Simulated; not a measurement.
# Li2GeH6: from a guess to a relaxed structure, part 2 of 2

The task: take a trial cell of Li2GeH6 to zero force and stress.

DFT PBE, scalar-relativistic, plane waves, PAW. Earlier steps stand in the parts before.

### 4 Coarse relaxation, continued

The end of the coarse run is made exact in the group found at a tolerance of 0.06 Å and reduced to its primitive cell.

Input file input.yaml:

```yaml
crystal:
  lattice:
    - [4.7107700496, 0.0, 0.0]
    - [-2.3553850248, 4.0796465344, 0.0]
    - [0.0, 0.0, 3.9489497752]
  atoms:
    - { symbol: Li, position: [0.3333333333, 0.6666666667, 0.6508874609] }
    - { symbol: Li, position: [0.6666666667, 0.3333333333, 0.3491125391] }
    - { symbol: Ge, position: [0.0, 0.0, 0.0] }
    - { symbol: H, position: [0.8305753718, 0.6611507437, 0.7510777507] }
    - { symbol: H, position: [0.3388492563, 0.1694246282, 0.7510777507] }
    - { symbol: H, position: [0.8305753718, 0.1694246282, 0.7510777507] }
    - { symbol: H, position: [0.1694246282, 0.3388492563, 0.2489222493] }
    - { symbol: H, position: [0.6611507437, 0.8305753718, 0.2489222493] }
    - { symbol: H, position: [0.1694246282, 0.8305753718, 0.2489222493] }
basis:
  ecutwfc: 420
kpoints:
  mp_grid: { grid: [6, 6, 4] }
hamiltonian:
  xc: pbe
scf:
  occupations: { method: gaussian, width: 0.1 }
  lower_state_search: "off"
output:
  forces: true
  stress: true
  eigenvalues: true
relax:
  adjacent_minimum: "off"
  f_tol: 0.04
  max_steps: 70
  cell: { stress_tol: 0.4 }
```

The run is started by

```console
> dft run input.yaml --threads 1 --pin off --max-ram 2048MiB --backend cpu --events-out ev --progress --plain --runs-dir out
```

The program printed, cut to the lines that bear on the results:

```text
[...]
relax step   4: F+E_penalty+E_count = -4798.53831460 eV  Δ(F+E_penalty+E_count) = +1.090e-3 eV  max|allowed force component| = 7.341e-3 eV/Å  Δτ_max = 0.0000 Å  P = -0.041 GPa  Ω = 74.753 Å³  stress off target by 8.69e-2 GPa  SCF on the basis re-selected at this cell (its energy is not [...]
SCF converged after 3 iterations
Free energy (F): -4798.538315 eV
[...]
E sigma→0 (E₀):  -4798.536533 eV
Entropy (-TS):   -0.003563 eV (-0.396 meV/atom)
Fermi energy:    3.724573 eV
[...]
--- Forces (eV/Å), atoms counted from 1 ---
  atom   1  Li     0.00000000     0.00000000     0.00734149
  atom   2  Li     0.00000000     0.00000000    -0.00734149
  atom   3  Ge     0.00000000    -0.00000000     0.00000000
  atom   4  H      0.00000000    -0.00433635     0.00003421
  atom   5  H      0.00375539     0.00216818     0.00003421
[...]
  cell:  # Å, volume = 74.7531 Å³
    - [4.682845523648689, 0.0, -4.786381957972865e-18]
    - [-2.3414227618243446, 4.055463185478007, 2.393190978986431e-18]
    - [-4.0123338133274685e-18, -1.975980996457723e-33, 3.9362184890640113]
  atoms:
    - { symbol: Li, position: [0.33333333333333326, 0.6666666666666666, 0.6550946841015981] }
    - { symbol: Li, position: [0.6666666666666666, 0.33333333333333326, 0.34490531589840173] }
    - { symbol: Ge, position: [2.910474720841957e-20, -2.3623008912960336e-20, -6.10121246973032e-21] }
    - { symbol: H, position: [0.8288166009081197, 0.6576332018162393, 0.7514778263211338] }
    - { symbol: H, position: [0.3423667981837604, 0.17118339909188018, 0.7514778263211338] }
    - { symbol: H, position: [0.8288166009081197, 0.17118339909188018, 0.7514778263211338] }
    - { symbol: H, position: [0.17118339909188018, 0.3423667981837604, 0.24852217367886614] }
    - { symbol: H, position: [0.6576332018162394, 0.8288166009081196, 0.24852217367886614] }
    - { symbol: H, position: [0.1711833990918802, 0.8288166009081196, 0.24852217367886614] }
```

It took 5.2 s on 1 thread of Intel Xeon 6975P-C (Granite Rapids), shared host; peak memory 0.39 GiB.

### 5 Full relaxation

The end of the coarse run is made exact in the group found at a tolerance of 0.06 Å and reduced to its primitive cell.

Input file input.yaml:

```yaml
crystal:
  lattice:
    - [4.6828455236, 0.0, 0.0]
    - [-2.3414227618, 4.0554631855, 0.0]
    - [0.0, 0.0, 3.9362184891]
  atoms:
    - { symbol: Li, position: [0.3333333333, 0.6666666667, 0.6550946841] }
    - { symbol: Li, position: [0.6666666667, 0.3333333333, 0.3449053159] }
    - { symbol: Ge, position: [0.0, 0.0, 0.0] }
    - { symbol: H, position: [0.8288166009, 0.6576332018, 0.7514778263] }
    - { symbol: H, position: [0.3423667982, 0.1711833991, 0.7514778263] }
    - { symbol: H, position: [0.8288166009, 0.1711833991, 0.7514778263] }
    - { symbol: H, position: [0.1711833991, 0.3423667982, 0.2485221737] }
    - { symbol: H, position: [0.6576332018, 0.8288166009, 0.2485221737] }
    - { symbol: H, position: [0.1711833991, 0.8288166009, 0.2485221737] }
basis:
  ecutwfc: 420
kpoints:
  mp_grid: { grid: [12, 12, 10] }
hamiltonian:
  xc: pbe
scf:
  occupations: { method: gaussian, width: 0.1 }
output:
  forces: true
  stress: true
  eigenvalues: true
relax:
  adjacent_minimum: "off"
  f_tol: 0.01
  max_steps: 80
  cell: { stress_tol: 0.05 }
```

The run is started by

```console
> dft run input.yaml --threads 1 --pin off --max-ram 2048MiB --backend cpu --events-out ev --progress --plain --runs-dir out
```

The program printed, cut to the lines that bear on the results:

```text
Warning: RAYON_NUM_THREADS=1 ignored (pool sized by the plan → 1); use --threads N
[...]
Pseudopotentials: kind: paw
Pseudopotential: Li, paw, valence charge 3, recommended cutoff 420 eV (normal), Li.paw
Pseudopotential: Ge, paw, valence charge 14, recommended cutoff 420 eV (normal), Ge.paw
Pseudopotential: H, paw, valence charge 1, recommended cutoff 420 eV (normal), H.paw
Functional definition: PBE
[...]
Crystal: 9 atoms, lattice volume = 74.753 Å³
Basis set: ecut = 420 eV, 1471 PW (Γ), exchange–correlation on 64×64×54 points (8 copies of the dense FFT grid, shifted against one another)
Bands: 22, of which v1, the nominal top of the filled ones, is band 13 counted from 1 (12 counted from 0)
Symmetry: 12 space group operations
Space group: P-3m1 (ITA 164), of the structure as read, at distance tolerance 4.2e-5 Å
k-points: 162 of 1440
[...]
  cell:  # Å, volume = 74.3696 Å³
    - [4.6794232619405065, -4.567366609177168e-33, -3.5682551634196624e-35]
    - [-2.3397116309702533, 4.052499419900323, 6.970790417906547e-33]
    - [-2.999337022155346e-35, 6.748508299849529e-33, 3.921751113476156]
  atoms:
    - { symbol: Li, position: [0.33333333333333337, 0.6666666666666669, 0.6582202733253755] }
    - { symbol: Li, position: [0.6666666666666667, 0.33333333333333337, 0.34177972667462436] }
    - { symbol: Ge, position: [1.0503331583520335e-20, 4.1586783941194517e-20, 1.2241892403842572e-20] }
    - { symbol: H, position: [0.8284325864696556, 0.656865172939311, 0.7512586492852956] }
    - { symbol: H, position: [0.34313482706068904, 0.17156741353034452, 0.7512586492852956] }
    - { symbol: H, position: [0.8284325864696555, 0.17156741353034452, 0.7512586492852956] }
    - { symbol: H, position: [0.17156741353034452, 0.34313482706068904, 0.24874135071470427] }
    - { symbol: H, position: [0.6568651729393109, 0.8284325864696555, 0.24874135071470427] }
    - { symbol: H, position: [0.17156741353034455, 0.8284325864696555, 0.24874135071470427] }
```

It took 30 s on 1 thread of Intel Xeon 6975P-C (Granite Rapids), shared host; peak memory 0.54 GiB.

The steps of the relaxation:

| step | energy from step 1 (eV/cell) | largest force component (eV/Å) | pressure (GPa) | volume (Å³) |
| --- | --- | --- | --- | --- |
| 1 | 0.0000 | 0.0073 | -0.08 | 74.75 |
| 2 | -0.0006 | 0.0116 | 0.04 | 74.27 |
| 3 | -0.0007 | 0.0032 | 0.02 | 74.37 |
| 4 | -0.0003 | 0.0031 | 0.01 | 74.37 |

Step 1 is the start. Step 4 repeats the geometry before it on a plane-wave basis chosen anew for that cell, so its energy need not be comparable with the rows above.

|  | before | after | change |
| --- | --- | --- | --- |
| a (Å) | 4.683 | 4.679 | -0.1 % |
| b (Å) | 4.683 | 4.679 | -0.1 % |
| c (Å) | 3.936 | 3.922 | -0.4 % |
| volume (Å³/atom) | 8.31 | 8.26 | -0.5 % |
| shortest distance (Å) | 1.698 | 1.699 | 0.0 % |
| space group (0.01 Å) | P-3m1 | P-3m1 | same |

Forces and stress were held to the start's 12 operations: a distortion of lower symmetry was not tested.

### 6 A further run, with the input changed

Input file input.yaml:

```yaml
crystal:
  lattice:
    - [3.27559628, 0.0, 0.0]
    - [-1.63779814, 2.83674959, 0.0]
    - [0.0, 0.0, 2.74522578]
  atoms:
    - { symbol: Li, position: [0.3333333333, 0.6666666667, 0.6582202733] }
    - { symbol: Li, position: [0.6666666667, 0.3333333333, 0.3417797267] }
    - { symbol: Ge, position: [0.0, 0.0, 0.0] }
    - { symbol: H, position: [0.8284325865, 0.6568651729, 0.7512586493] }
    - { symbol: H, position: [0.3431348271, 0.1715674135, 0.7512586493] }
    - { symbol: H, position: [0.8284325865, 0.1715674135, 0.7512586493] }
    - { symbol: H, position: [0.1715674135, 0.3431348271, 0.2487413507] }
    - { symbol: H, position: [0.6568651729, 0.8284325865, 0.2487413507] }
    - { symbol: H, position: [0.1715674135, 0.8284325865, 0.2487413507] }
basis:
  ecutwfc: 420
kpoints:
  mp_grid: { grid: [12, 12, 10] }
hamiltonian:
  xc: pbe
scf:
  occupations: { method: gaussian, width: 0.1 }
  max_iter: 60
output:
  forces: true
  eigenvalues: true
  stress: true
```

The run is started by

```console
> dft run input.yaml --threads 1 --pin off --max-ram 2048MiB --backend cpu --events-out ev --progress --plain --runs-dir out
```

The program printed, cut to the lines that bear on the results:

```text
Warning: RAYON_NUM_THREADS=1 ignored (pool sized by the plan → 1); use --threads N
[...]
Pseudopotentials: kind: paw
Pseudopotential: Li, paw, valence charge 3, recommended cutoff 420 eV (normal), Li.paw
Pseudopotential: Ge, paw, valence charge 14, recommended cutoff 420 eV (normal), Ge.paw
Pseudopotential: H, paw, valence charge 1, recommended cutoff 420 eV (normal), H.paw
Functional definition: PBE
[...]
Crystal: 9 atoms, lattice volume = 25.509 Å³
Basis set: ecut = 420 eV, 501 PW (Γ), exchange–correlation on 48×48×40 points (8 copies of the dense FFT grid, shifted against one another)
Bands: 22, of which v1, the nominal top of the filled ones, is band 13 counted from 1 (12 counted from 0)
Symmetry: 12 space group operations
Space group: P-3m1 (ITA 164), of the structure as read, at distance tolerance 2.9e-5 Å
k-points: 162 of 1440
[...]
SCF converged after 7 iterations
Free energy (F): -4771.979874 eV
[...]
E sigma→0 (E₀):  -4771.979153 eV
Entropy (-TS):   -0.001440 eV (-0.160 meV/atom)
Fermi energy:    19.683754 eV
[...]
--- Forces (eV/Å), atoms counted from 1 ---
  atom   1  Li     0.00000000     0.00000000     0.58783033
  atom   2  Li    -0.00000000    -0.00000000    -0.58783033
  atom   3  Ge     0.00000000     0.00000000     0.00000000
  atom   4  H     -0.00000000   -11.17247519    -7.32945261
  atom   5  H      9.67564734     5.58623760    -7.32945261
  atom   6  H     -9.67564734     5.58623760    -7.32945261
  atom   7  H      0.00000000    11.17247519     7.32945261
  atom   8  H     -9.67564734    -5.58623760     7.32945261
[...]
--- Stress (GPa, compression-positive) ---
      402.481623       0.000000       0.000000
       -0.000000     402.481623       0.000000
        0.000000       0.000000     392.837984
  P = ⅓ Tr σ = 399.2671 GPa (3992.671 kbar)
--- Band table (eV; the first three rows and the last of 162) ---
[... band rows left out ...]
[...]
```

Wall time 2.8 s (1 thread of Intel Xeon 6975P-C (Granite Rapids), shared host); peak memory 0.38 GiB.

### 7 Can this result be trusted?

The run converged and reported no error. It gives a pressure of 399 GPa and a largest force of 13.4 eV/Å, far from the sound run.

The structure is squeezed far below its natural size. The shortest distance in the input is 1.19 Å, between atoms 3 (Ge) and 6 (H).

The cure: use the intended lattice or bond lengths.

| run | ending | energy change | pressure (GPa) | gap (eV) | force (eV/Å) | cycles | time |
| --- | --- | --- | --- | --- | --- | --- | --- |
| step 5 | converged | 0 | 0.0 | 0.00 | 0.00 | - | 30 s |
| altered | converged | +2.95 eV/atom | 399.3 | 0.00 | 13.36 | 7 | 2.8 s |

Changing the structure moves the energy by +2.95 eV/atom, and the pressure goes from 0.0 to 399.3 GPa and the largest force goes from 0.00 to 13.36 eV/Å.

### 8 What came out

The summary covers parts 1 to 2. Changes of volume or cell count from the first structure of part 1.

```
                                                              quantity                                                                       value
                                symmetry at the end (tolerance 0.05 Å)                                                 space group P-3m1 (No. 164)
                                                     conventional cell  a = 4.679 Å, b = 4.679 Å, c = 3.922 Å, α = 90.00°, β = 90.00°, γ = 120.00°
                                                                volume                                                                8.26 Å³/atom
energy over the elements (uncorrected; H, N, O, F and Cl as molecules)                                                               +0.12 eV/atom
                                                       gap on the mesh                                                                none (metal)
```

The space group P-3m1 (No. 164) is kept, and the volume per atom shrinks by 49.8 % from the first guess. With a positive formation energy it can't be a ground state. No finished test with a distortion of lower symmetry is shown, so the end may be a saddle point.
